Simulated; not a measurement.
# HfW2: one candidate of a structure search

The task: take a trial cell of HfW2 to zero force and stress.

Computed with an electronic-structure code (DFT PBE, scalar-relativistic, plane waves, PAW, unless a step's input says otherwise).

2 further runs of the same task are left out: 1 that didn't finish, 1 set aside as unsound or not needed.

## (1) The system as given

The structure is cubic, space group Fm-3m (No. 225). The conventional cell has a = 5.952 Å, b = 5.952 Å, c = 5.952 Å, α = 90.00°, β = 90.00°, γ = 90.00°. Hf (site symmetry m-3m) has 8 W at 2.58 Å as nearest neighbours. W (site symmetry -43m) has 4 Hf at 2.58 Å as nearest neighbours.

As a file:

```cif
data_structure
_symmetry_space_group_name_H-M 'Fm-3m'
_symmetry_Int_Tables_number 225
_cell_length_a 5.9517
_cell_length_b 5.9517
_cell_length_c 5.9517
_cell_angle_alpha 90.000
_cell_angle_beta 90.000
_cell_angle_gamma 90.000
_cell_volume 210.83
loop_
_atom_site_label
_atom_site_type_symbol
_atom_site_symmetry_multiplicity
_atom_site_Wyckoff_symbol
_atom_site_fract_x
_atom_site_fract_y
_atom_site_fract_z
_atom_site_occupancy
Hf1 Hf 4 a 0.00000 0.00000 0.00000 1
W1 W 8 c 0.25000 0.75000 0.75000 1
```

Recipe of the guess: species swapped into a database cell of Si2Ni (Fm-3m, No. 225), with W on the Si sites and Hf on the Ni sites. The dimensions are guesses.

## (2) Probe: one point on a coarse mesh

Input file input.yaml:

```yaml
crystal:
  lattice:
    - [0.0, 2.97586717, 2.97586717]
    - [2.97586717, 0.0, 2.97586717]
    - [2.97586717, 2.97586717, 0.0]
  atoms:
    - { symbol: Hf, position: [0.0, 0.0, 0.0] }
    - { symbol: W, position: [0.25, 0.25, 0.25] }
    - { symbol: W, position: [0.75, 0.75, 0.75] }
basis:
  ecutwfc: 420
kpoints:
  mp_grid: { grid: [6, 6, 6] }
hamiltonian:
  xc: pbe
scf:
  occupations: { method: gaussian, width: 0.1 }
  lower_state_search: "off"
output:
  forces: true
  stress: true
  eigenvalues: true
```

The run is started by

```console
> dft run input.yaml --threads 1 --pin off --max-ram 2048MiB --backend cpu --events-out ev --progress --plain --runs-dir out
```

The program printed (excerpt; [...] marks lines left out):

```text
[...]
SCF converged after 8 iterations
Free energy (F): -36485.465059 eV
[...]
E sigma→0 (E₀):  -36485.453233 eV
Entropy (-TS):   -0.023652 eV (-7.884 meV/atom)
Fermi energy:    21.393655 eV
[...]
--- Forces (eV/Å), atoms counted from 1 ---
  atom   1  Hf    -0.00000000    -0.00000000     0.00000000
  atom   2  W     -0.00000000    -0.00000000    -0.00000000
  atom   3  W     -0.00000000     0.00000000    -0.00000000
[...]
--- Stress (GPa, compression-positive) ---
       32.694521      -0.000000       0.000000
       -0.000000      32.694521       0.000000
       -0.000000      -0.000000      32.694521
  P = ⅓ Tr σ = 32.6945 GPa (326.945 kbar)
--- Band table (eV; the first three rows and the last of 16) ---
[...]
```

Wall time 1.8 s (1 thread of Arm Neoverse V1, shared host); peak memory 0.32 GiB.

From the probe: pressure 32.7 GPa, largest force 0.00 eV/Å, gap on this mesh none (metal). A cheap, loose relaxation comes first.

## (3) Coarse relaxation

Changes to input.yaml since step 2:

```diff
@@ -22 +22,6 @@
   eigenvalues: true
+relax:
+  adjacent_minimum: "off"
+  f_tol: 0.04
+  max_steps: 70
+  cell: { stress_tol: 0.4 }
```

The run is started by

```console
> dft run input.yaml --threads 1 --pin off --max-ram 2048MiB --backend cpu --events-out ev --progress --plain --runs-dir out
```

The program printed:

```text
Warning: RAYON_NUM_THREADS=1 ignored (pool sized by the plan → 1); use --threads N
Engine: dft, aarch64-unknown-linux-gnu
Pseudopotentials: kind: paw
Pseudopotential: Hf, paw, valence charge 26, recommended cutoff 420 eV (normal), Hf.paw
Pseudopotential: W, paw, valence charge 14, recommended cutoff 420 eV (normal), W.paw
Functional definition: PBE
  parameter kappa = 0.804
  parameter beta = 0.06672455060314922
  exchange = pbe_x(kappa = kappa, mu = beta*pi^2/3)
  correlation = pbe_c(beta = beta)
Crystal: 3 atoms, lattice volume = 52.707 Å³
Basis set: ecut = 420 eV, 965 PW (Γ), exchange–correlation on 60×60×60 points (8 copies of the dense FFT grid, shifted against one another)
Bands: 33, of which v1, the nominal top of the filled ones, is band 27 counted from 1 (26 counted from 0)
Symmetry: 48 space group operations
Space group: Fm-3m (ITA 225), of the structure as read, at distance tolerance 3.7e-5 Å
k-points: 16 of 216
Non-local potential: Hf, projectors of the file, l = 0: 3, l = 1: 2, l = 2: 2, l = 3: 3
Non-local potential: W, projectors of the file, l = 0: 3, l = 1: 2, l = 2: 2, l = 3: 1
PAW form: soft (Blöchl's): semilocal exchange-correlation on the pseudo side does not see the compensation charge
PAW one-centre angular grid: Hf, 590 points (default); XC on 64 Gauss nodes
PAW one-centre angular grid: W, 590 points (default); XC on 64 Gauss nodes
Initial density: superposition of atomic densities (neutral atoms: chi_scale 0, normalization atom), corrected by the library's trained network
Initial wavefunctions: pseudopotential atomic-orbital guess
Functional: x = pbe(κ = 0.804, μ = 0.2195149727645171), c = pbe(β = 0.06672455060314922)
SCF iter   1: F=—  HF=-36485.471358 eV  |F-HF|=—  |Δ(HF+E_count)|=         —  Δρ=5.56e-3  dr2=2.15e-2  ethr=1.77e-3  ⟨swp⟩=5.6  Hψ=2192  notcnv=0
preconditioner: auto → Kerker (q_TF=auto, 2.739 Å⁻¹)  [metal: Δε(μ)=0.046 eV  Ē_g=12.475 eV  σ=0.100 eV  W_gap=0.26  n_scr=14 (ndim 8)  ℏωp=30.7 eV  f_vac=0.003  D(μ)=4.57/eV (n_scr^D=58)]
SCF iter   2: F=—  HF=-36485.465432 eV  |F-HF|=—  |Δ(HF+E_count)|=   5.93e-3  Δρ=3.33e-3  dr2=9.30e-3  ethr=3.98e-5  ⟨swp⟩=1.0  Hψ=656  notcnv=0
SCF iter   3: F=—  HF=-36485.465332 eV  |F-HF|=—  |Δ(HF+E_count)|=   1.00e-4  Δρ=9.41e-4  dr2=4.53e-4  ethr=1.72e-5  ⟨swp⟩=2.0  Hψ=914  notcnv=0  defer=2
SCF iter   4: F=—  HF=-36485.465123 eV  |F-HF|=—  |Δ(HF+E_count)|=   2.09e-4  Δρ=4.02e-4  dr2=1.55e-4  ethr=8.39e-7  ⟨swp⟩=2.1  Hψ=723  notcnv=0  defer=2
SCF iter   5: F=—  HF=-36485.465055 eV  |F-HF|=—  |Δ(HF+E_count)|=   6.78e-5  Δρ=1.95e-4  dr2=3.35e-5  ethr=2.87e-7  ⟨swp⟩=2.0  Hψ=723  notcnv=0  defer=2
SCF iter   6: F=—  HF=-36485.465060 eV  |F-HF|=—  |Δ(HF+E_count)|=   4.56e-6  Δρ=8.11e-5  dr2=6.58e-6  ethr=6.21e-8  ⟨swp⟩=2.0  Hψ=619  notcnv=0  defer=2
SCF iter   7: F=—  HF=-36485.465059 eV  |F-HF|=—  |Δ(HF+E_count)|=   7.54e-7  Δρ=2.25e-5  dr2=4.55e-7  ethr=1.22e-8  ⟨swp⟩=2.0  Hψ=755  notcnv=0  defer=2
SCF iter   8: F=-36485.465059 eV  HF=-36485.465059 eV  |F-HF|=4.10e-9  |Δ(HF+E_count)|=   6.84e-8  Δρ=3.02e-6  dr2=5.23e-9  ethr=1.85e-10  ⟨swp⟩=8.5  Hψ=2045  notcnv=0
SCF 1 converged in 8 iterations: F = -36485.465059 eV  dr2 = 5.23e-9
relax step   1: F+E_penalty+E_count = -36485.46505935 eV  Δ(F+E_penalty+E_count) = +0.000e0 eV  max|allowed force component| = 2.467e-17 eV/Å  Δτ_max = 0.0000 Å  P = +32.695 GPa  Ω = 52.707 Å³  (8 SCF iters, dr2 threshold 1.00e-7 eV, accepted)
Crystal: 3 atoms, lattice volume = 60.798 Å³
Basis set: ecut = 420 eV, 1243 PW (Γ), exchange–correlation on 60×60×60 points (8 copies of the dense FFT grid, shifted against one another)
Initial density: handed on by an earlier stage of this run
Initial wavefunctions: those handed on with the density
iter 1 solved again at ethr=8.04e-4 eV; its pass at ethr=3.10e-3 eV (dr2=4.34e-1 eV) is discarded
SCF iter   1: F=—  HF=-36486.412055 eV  |F-HF|=—  |Δ(HF+E_count)|=         —  Δρ=1.71e-2  dr2=4.37e-1  ethr=8.04e-4  ⟨swp⟩=1.0  Hψ=3010  notcnv=0
preconditioner: auto → LDOS  [metal: Δε(μ)=0.083 eV  Ē_g=11.729 eV  σ=0.100 eV  W_gap=0.44  n_scr=14 (ndim 8)  ℏωp=28.6 eV  f_vac=0.020  D(μ)=4.17/eV (n_scr^D=58)  β→1.0]
SCF iter   2: F=—  HF=-36486.307595 eV  |F-HF|=—  |Δ(HF+E_count)|=   1.04e-1  Δρ=5.09e-3  dr2=7.77e-3  ethr=8.04e-4  ⟨swp⟩=2.2  Hψ=757  notcnv=0
preconditioner: auto → none  [insulator: Δε(μ)=0.150 eV  Ē_g=8.063 eV  σ=0.100 eV  W_gap=0.71  n_scr=14 (ndim 8)  ℏωp=26.1 eV  f_vac=0.009  D(μ)=4.02/eV (n_scr^D=50)  ε∞_Penn≈11.5  β→0.5]
SCF iter   3: F=—  HF=-36486.313295 eV  |F-HF|=—  |Δ(HF+E_count)|=   5.70e-3  Δρ=2.59e-3  dr2=3.84e-3  ethr=1.44e-5  ⟨swp⟩=3.0  Hψ=1067  notcnv=0
SCF iter   4: F=—  HF=-36486.309939 eV  |F-HF|=—  |Δ(HF+E_count)|=   3.36e-3  Δρ=1.23e-3  dr2=3.43e-4  ethr=7.12e-6  ⟨swp⟩=2.0  Hψ=929  notcnv=0
SCF iter   5: F=—  HF=-36486.310219 eV  |F-HF|=—  |Δ(HF+E_count)|=   2.80e-4  Δρ=2.18e-4  dr2=8.64e-6  ethr=6.36e-7  ⟨swp⟩=2.0  Hψ=901  notcnv=0
SCF iter   6: F=—  HF=-36486.310229 eV  |F-HF|=—  |Δ(HF+E_count)|=   9.37e-6  Δρ=2.29e-5  dr2=9.46e-8  ethr=5.56e-10  ⟨swp⟩=6.5  Hψ=3022  notcnv=0
SCF iter   7: F=-36486.310229 eV  HF=-36486.310229 eV  |F-HF|=6.33e-8  |Δ(HF+E_count)|=   2.41e-9  Δρ=3.78e-6  dr2=8.67e-9  ethr=1.75e-10  ⟨swp⟩=4.9  Hψ=1945  notcnv=0
the search or the solves at the SCF's close seem to have found levels that the self-consistency loop had missed (the run counts 1). By its estimate they hold under 1e-12 electrons; where the run keeps them, the occupations were computed again with them
SCF 2 converged in 7 iterations: F = -36486.310229 eV  dr2 = 8.67e-9
relax step   2: F+E_penalty+E_count = -36486.31022858 eV  Δ(F+E_penalty+E_count) = -8.452e-1 eV  max|allowed force component| = 1.172e-16 eV/Å  Δτ_max = 0.0000 Å  P = +3.992 GPa  Ω = 60.798 Å³  energy of the carried Pulay correction = -3.558e-3 eV  (7 SCF iters, dr2 threshold 3.00e-7 eV, accepted)
Crystal: 3 atoms, lattice volume = 62.122 Å³
iter 1 solved again at ethr=1.95e-5 eV; its pass at ethr=3.10e-3 eV (dr2=1.05e-2 eV) is discarded
SCF iter   1: F=—  HF=-36486.331665 eV  |F-HF|=—  |Δ(HF+E_count)|=         —  Δρ=2.65e-3  dr2=1.06e-2  ethr=1.95e-5  ⟨swp⟩=2.0  Hψ=2489  notcnv=0
preconditioner: auto → LDOS  [insulator: Δε(μ)=0.126 eV  Ē_g=8.025 eV  σ=0.100 eV  W_gap=0.62  n_scr=14 (ndim 8)  ℏωp=25.8 eV  f_vac=0.012  D(μ)=4.00/eV (n_scr^D=50)  ε∞_Penn≈11.3  β→1.0]
SCF iter   2: F=—  HF=-36486.329188 eV  |F-HF|=—  |Δ(HF+E_count)|=   2.48e-3  Δρ=8.03e-4  dr2=1.67e-4  ethr=1.95e-5  ⟨swp⟩=2.0  Hψ=658  notcnv=0
SCF iter   3: F=—  HF=-36486.329340 eV  |F-HF|=—  |Δ(HF+E_count)|=   1.51e-4  Δρ=2.88e-4  dr2=4.12e-5  ethr=3.09e-7  ⟨swp⟩=2.1  Hψ=979  notcnv=0
SCF iter   4: F=—  HF=-36486.329305 eV  |F-HF|=—  |Δ(HF+E_count)|=   3.46e-5  Δρ=1.68e-4  dr2=2.00e-5  ethr=7.63e-8  ⟨swp⟩=3.0  Hψ=1044  notcnv=0
SCF iter   5: F=—  HF=-36486.329294 eV  |F-HF|=—  |Δ(HF+E_count)|=   1.11e-5  Δρ=3.27e-5  dr2=4.50e-7  ethr=3.70e-8  ⟨swp⟩=2.0  Hψ=927  notcnv=0
SCF iter   6: F=-36486.329294 eV  HF=-36486.329294 eV  |F-HF|=2.98e-9  |Δ(HF+E_count)|=   1.45e-8  Δρ=4.06e-6  dr2=4.89e-9  ethr=5.56e-10  ⟨swp⟩=6.8  Hψ=2512  notcnv=0
SCF 3 converged in 6 iterations: F = -36486.329294 eV  dr2 = 4.89e-9
relax step   3: F+E_penalty+E_count = -36486.32929408 eV  Δ(F+E_penalty+E_count) = -1.907e-2 eV  max|allowed force component| = 1.079e-16 eV/Å  Δτ_max = 0.0000 Å  P = +0.802 GPa  Ω = 62.122 Å³  energy of the carried Pulay correction = -4.093e-3 eV  (6 SCF iters, dr2 threshold 3.00e-7 eV, accepted)
Crystal: 3 atoms, lattice volume = 62.465 Å³
iter 1 solved again at ethr=1.40e-6 eV; its pass at ethr=3.10e-3 eV (dr2=7.56e-4 eV) is discarded
SCF iter   1: F=—  HF=-36486.330202 eV  |F-HF|=—  |Δ(HF+E_count)|=         —  Δρ=6.86e-4  dr2=7.13e-4  ethr=1.40e-6  ⟨swp⟩=2.0  Hψ=2409  notcnv=0
preconditioner: auto → LDOS  [insulator: Δε(μ)=0.119 eV  Ē_g=8.038 eV  σ=0.100 eV  W_gap=0.59  n_scr=14 (ndim 8)  ℏωp=25.7 eV  f_vac=0.012  D(μ)=4.11/eV (n_scr^D=50)  ε∞_Penn≈11.3  β→1.0]
SCF iter   2: F=—  HF=-36486.330040 eV  |F-HF|=—  |Δ(HF+E_count)|=   1.62e-4  Δρ=2.03e-4  dr2=1.11e-5  ethr=1.32e-6  ⟨swp⟩=2.0  Hψ=658  notcnv=0
SCF iter   3: F=—  HF=-36486.330044 eV  |F-HF|=—  |Δ(HF+E_count)|=   3.82e-6  Δρ=6.61e-5  dr2=2.64e-6  ethr=5.56e-10  ⟨swp⟩=8.6  Hψ=3068  notcnv=0
SCF iter   4: F=—  HF=-36486.330043 eV  |F-HF|=—  |Δ(HF+E_count)|=   1.01e-6  Δρ=4.16e-5  dr2=1.24e-6  ethr=4.90e-9  ⟨swp⟩=3.0  Hψ=1042  notcnv=0
SCF iter   5: F=-36486.330042 eV  HF=-36486.330042 eV  |F-HF|=5.89e-9  |Δ(HF+E_count)|=   8.97e-7  Δρ=6.43e-6  dr2=8.43e-9  ethr=5.56e-10  ⟨swp⟩=3.4  Hψ=2313  notcnv=0
SCF 4 converged in 5 iterations: F = -36486.330042 eV  dr2 = 8.43e-9
relax step   4: F+E_penalty+E_count = -36486.33004169 eV  Δ(F+E_penalty+E_count) = -7.476e-4 eV  max|allowed force component| = 5.551e-17 eV/Å  Δτ_max = 0.0000 Å  P = +0.028 GPa  Ω = 62.465 Å³  energy of the carried Pulay correction = -4.229e-3 eV  (5 SCF iters, dr2 threshold 3.00e-7 eV, accepted)
Initial wavefunctions: pseudopotential atomic-orbital guess (no wavefunctions were taken with the density)
iter 1 solved again at ethr=3.29e-8 eV; its pass at ethr=3.10e-3 eV (dr2=1.77e-5 eV) is discarded
SCF iter   1: F=—  HF=-36486.333404 eV  |F-HF|=—  |Δ(HF+E_count)|=         —  Δρ=4.21e-4  dr2=9.29e-6  ethr=3.29e-8  ⟨swp⟩=3.4  Hψ=3448  notcnv=0
preconditioner: auto → LDOS  [insulator: Δε(μ)=0.119 eV  Ē_g=8.047 eV  σ=0.100 eV  W_gap=0.59  n_scr=14 (ndim 8)  ℏωp=25.7 eV  f_vac=0.012  D(μ)=4.14/eV (n_scr^D=58)  ε∞_Penn≈11.2  β→1.0]
SCF iter   2: F=—  HF=-36486.333620 eV  |F-HF|=—  |Δ(HF+E_count)|=   2.16e-4  Δρ=5.06e-5  dr2=7.95e-7  ethr=1.72e-8  ⟨swp⟩=2.0  Hψ=960  notcnv=0
SCF iter   3: F=—  HF=-36486.333621 eV  |F-HF|=—  |Δ(HF+E_count)|=   6.33e-7  Δρ=3.58e-5  dr2=7.03e-7  ethr=1.47e-9  ⟨swp⟩=2.6  Hψ=994  notcnv=0
SCF iter   4: F=—  HF=-36486.333620 eV  |F-HF|=—  |Δ(HF+E_count)|=   6.94e-7  Δρ=1.51e-5  dr2=1.14e-7  ethr=1.30e-9  ⟨swp⟩=2.0  Hψ=916  notcnv=0
SCF iter   5: F=—  HF=-36486.333620 eV  |F-HF|=—  |Δ(HF+E_count)|=   1.57e-7  Δρ=3.19e-6  dr2=5.53e-9  ethr=2.11e-10  ⟨swp⟩=2.1  Hψ=925  notcnv=0
SCF iter   6: F=-36486.333620 eV  HF=-36486.333620 eV  |F-HF|=2.69e-10  |Δ(HF+E_count)|=   7.28e-9  Δρ=3.83e-7  dr2=8.20e-11  ethr=3.56e-12  ⟨swp⟩=5.1  Hψ=1920  notcnv=0
SCF 5 converged in 6 iterations: F = -36486.333620 eV  dr2 = 8.20e-11
relax step   5: F+E_penalty+E_count = -36486.33361976 eV  Δ(F+E_penalty+E_count) = -3.578e-3 eV  max|allowed force component| = 4.934e-17 eV/Å  Δτ_max = 0.0000 Å  P = +0.016 GPa  Ω = 62.465 Å³  stress off target by 1.64e-2 GPa  SCF on the basis re-selected at this cell (its energy is not comparable with the rows above)  (6 SCF iters)
basis re-selected at this cell: Δ(F+E_penalty+E_count) = -3.578e-3 eV, ΔP = -0.012 GPa vs the last step (what re-selecting the basis moved, of the pressure what is left beyond the Pulay correction that the steps carried, after the strain that the cell walked since its last selection, with what the two solves' SCF thresholds leave and, on support functions, any second-order correction that the steps lacked; it is no measure of the basis error at this ecutwfc). This SCF's stress stands 1.64e-2 GPa from its target on what of the cell is left free (relax.cell.stress_tol is 4.00e-1 GPa) and its largest allowed force component is 4.93e-17 eV/Å (relax.f_tol is 4.00e-2 eV/Å): within both
SCF converged after 6 iterations
Free energy (F): -36486.333620 eV
Harris-Foulkes:  -36486.333620 eV  (|F-HF|=2.69e-10)
Internal energy: -36486.312929 eV  (E = F + TS)
E sigma→0 (E₀):  -36486.323274 eV
Entropy (-TS):   -0.020691 eV (-6.897 meV/atom)
Fermi energy:    17.559741 eV
--- Per-component energies (eV) ---
  E_band       = -281.504353
  E_kinetic    = 1325.541717
  E_local      = -7739.819404  (includes V_loc(G=0)·N_el)
  E_nonlocal   = -1236.340348
  E_hartree    = 3473.015937
  E_xc         = -831.617192
  E_vxc        = -740.763423  (∫ρ·V_xc dr)
  E_paw        = -24056.639289  (= ΣΔE_a)
  E_vpaw       = 1163.844339  (= ΣTr[D̂ρ^β])
  E_aug_tail   = -0.000113  (compensation charges beyond the density's cutoff)
  E_ewald      = -7420.454237
  E_smearing   = -0.020691  (= −TS)
  E_closure    = 0.000000  (closes the sum)
  Σ components = -36486.333620   (vs F -36486.333620, Δ=0.00e0)
--- Forces (eV/Å), atoms counted from 1 ---
  atom   1  Hf    -0.00000000     0.00000000     0.00000000
  atom   2  W     -0.00000000     0.00000000    -0.00000000
  atom   3  W     -0.00000000    -0.00000000     0.00000000
  max |Σ_I F_I| component: 5.09e-17 eV/Å
--- Stress (GPa, compression-positive) ---
        0.016411      -0.000000       0.000000
       -0.000000       0.016411      -0.000000
        0.000000      -0.000000       0.016411
  P = ⅓ Tr σ = 0.0164 GPa (0.164 kbar)
--- Band table (eV; the first three rows and the last of 16) ---
  k-point 0: bands = ["-56.1939", "-56.1653", "-42.8942", "-20.5206", "-20.5206", "-20.5206", "-20.3471", "-20.3471", "-20.3471", "-11.7503", "-11.7503", "-11.7503", "7.0964", "7.0967", "7.0967", "7.0967", "7.1057", "7.1057", "7.1057", "10.2598", "14.1000", "14.1000", "15.8183", "15.8183", "15.8183", "17.3572", "17.3572", "17.3572", "20.6544", "20.6544", "20.6544", "21.2869", "21.2869"]
  k-point 1: bands = ["-56.1919", "-56.1671", "-42.8948", "-20.5151", "-20.5103", "-20.5103", "-20.3598", "-20.3598", "-20.3530", "-11.7532", "-11.7459", "-11.7459", "7.0939", "7.0965", "7.0965", "7.0968", "7.1031", "7.1031", "7.1058", "10.7190", "14.3300", "14.3300", "15.4885", "15.9258", "15.9258", "17.2351", "17.2351", "17.3419", "19.5365", "19.7503", "19.7503", "21.9472", "21.9472"]
  k-point 2: bands = ["-56.1865", "-56.1723", "-42.8959", "-20.4879", "-20.4817", "-20.4817", "-20.3932", "-20.3932", "-20.3814", "-11.7579", "-11.7372", "-11.7372", "7.0884", "7.0947", "7.0947", "7.0976", "7.0994", "7.0994", "7.1059", "11.9420", "14.9637", "14.9637", "15.1811", "16.0729", "16.0729", "16.1812", "17.0431", "17.0431", "18.4874", "18.5287", "18.5287", "22.1324", "22.1324"]
  k-point 15: bands = ["-56.1816", "-56.1769", "-42.8972", "-20.5797", "-20.5495", "-20.5069", "-20.3796", "-20.3096", "-20.2987", "-11.7723", "-11.7328", "-11.7139", "7.0900", "7.0901", "7.0906", "7.0939", "7.0973", "7.0992", "7.1016", "13.7911", "13.8633", "14.1661", "15.0426", "15.8618", "16.5167", "16.9293", "17.6762", "17.7021", "17.8492", "19.0982", "19.3995", "21.3084", "21.6266"]
--- Relaxed structure (4 steps of the walk, 4 accepted, 1 SCFs on fresh bases) ---
  F+E_penalty+E_count = -36486.33361976 eV   max|allowed force component| = 4.934e-17 eV/Å   (the final SCF, on the basis selected at the relaxed cell)
  cell:  # Å, volume = 62.4647 Å³
    - [-2.038148813158237e-34, 3.149208963049614, 3.149208963049614]
    - [3.149208963049614, 2.038148813158236e-34, 3.149208963049614]
    - [3.149208963049614, 3.149208963049614, -1.4267041692107653e-33]
  atoms:
    - { symbol: Hf, position: [-6.05688385327984e-34, 8.788871516374076e-34, 4.419948951376632e-34] }
    - { symbol: W, position: [0.25, 0.25, 0.25] }
    - { symbol: W, position: [0.7499999999999999, 0.7499999999999999, 0.7499999999999999] }
```

Wall time 10 s (1 thread of Arm Neoverse V1, shared host); peak memory 0.35 GiB.

The steps of the relaxation:

| step | energy from step 1 (eV/cell) | largest force component (eV/Å) | pressure (GPa) | volume (Å³) |
| --- | --- | --- | --- | --- |
| 1 | 0.0000 | 0.0000 | 32.69 | 52.71 |
| 2 | -0.8452 | 0.0000 | 3.99 | 60.80 |
| 3 | -0.8642 | 0.0000 | 0.80 | 62.12 |
| 4 | -0.8650 | 0.0000 | 0.03 | 62.46 |
| 5 | -0.8686 | 0.0000 | 0.02 | 62.46 |

Step 1 is the start. Step 5 repeats the geometry before it on a plane-wave basis chosen anew for that cell, so its energy need not be comparable with the rows above.

Lengths and angles in the start's conventional setting:

|  | before | after | change |
| --- | --- | --- | --- |
| a (Å) | 5.952 | 6.298 | +5.8 % |
| b (Å) | 5.952 | 6.298 | +5.8 % |
| c (Å) | 5.952 | 6.298 | +5.8 % |
| volume (Å³/atom) | 17.57 | 20.82 | +18.5 % |
| shortest distance (Å) | 2.577 | 2.727 | +5.8 % |
| space group (0.01 Å) | Fm-3m | Fm-3m | same |

The run keeps the 48 symmetry operations of the start, so it could not have lowered the symmetry.

(Continued in part 2 of 2.)
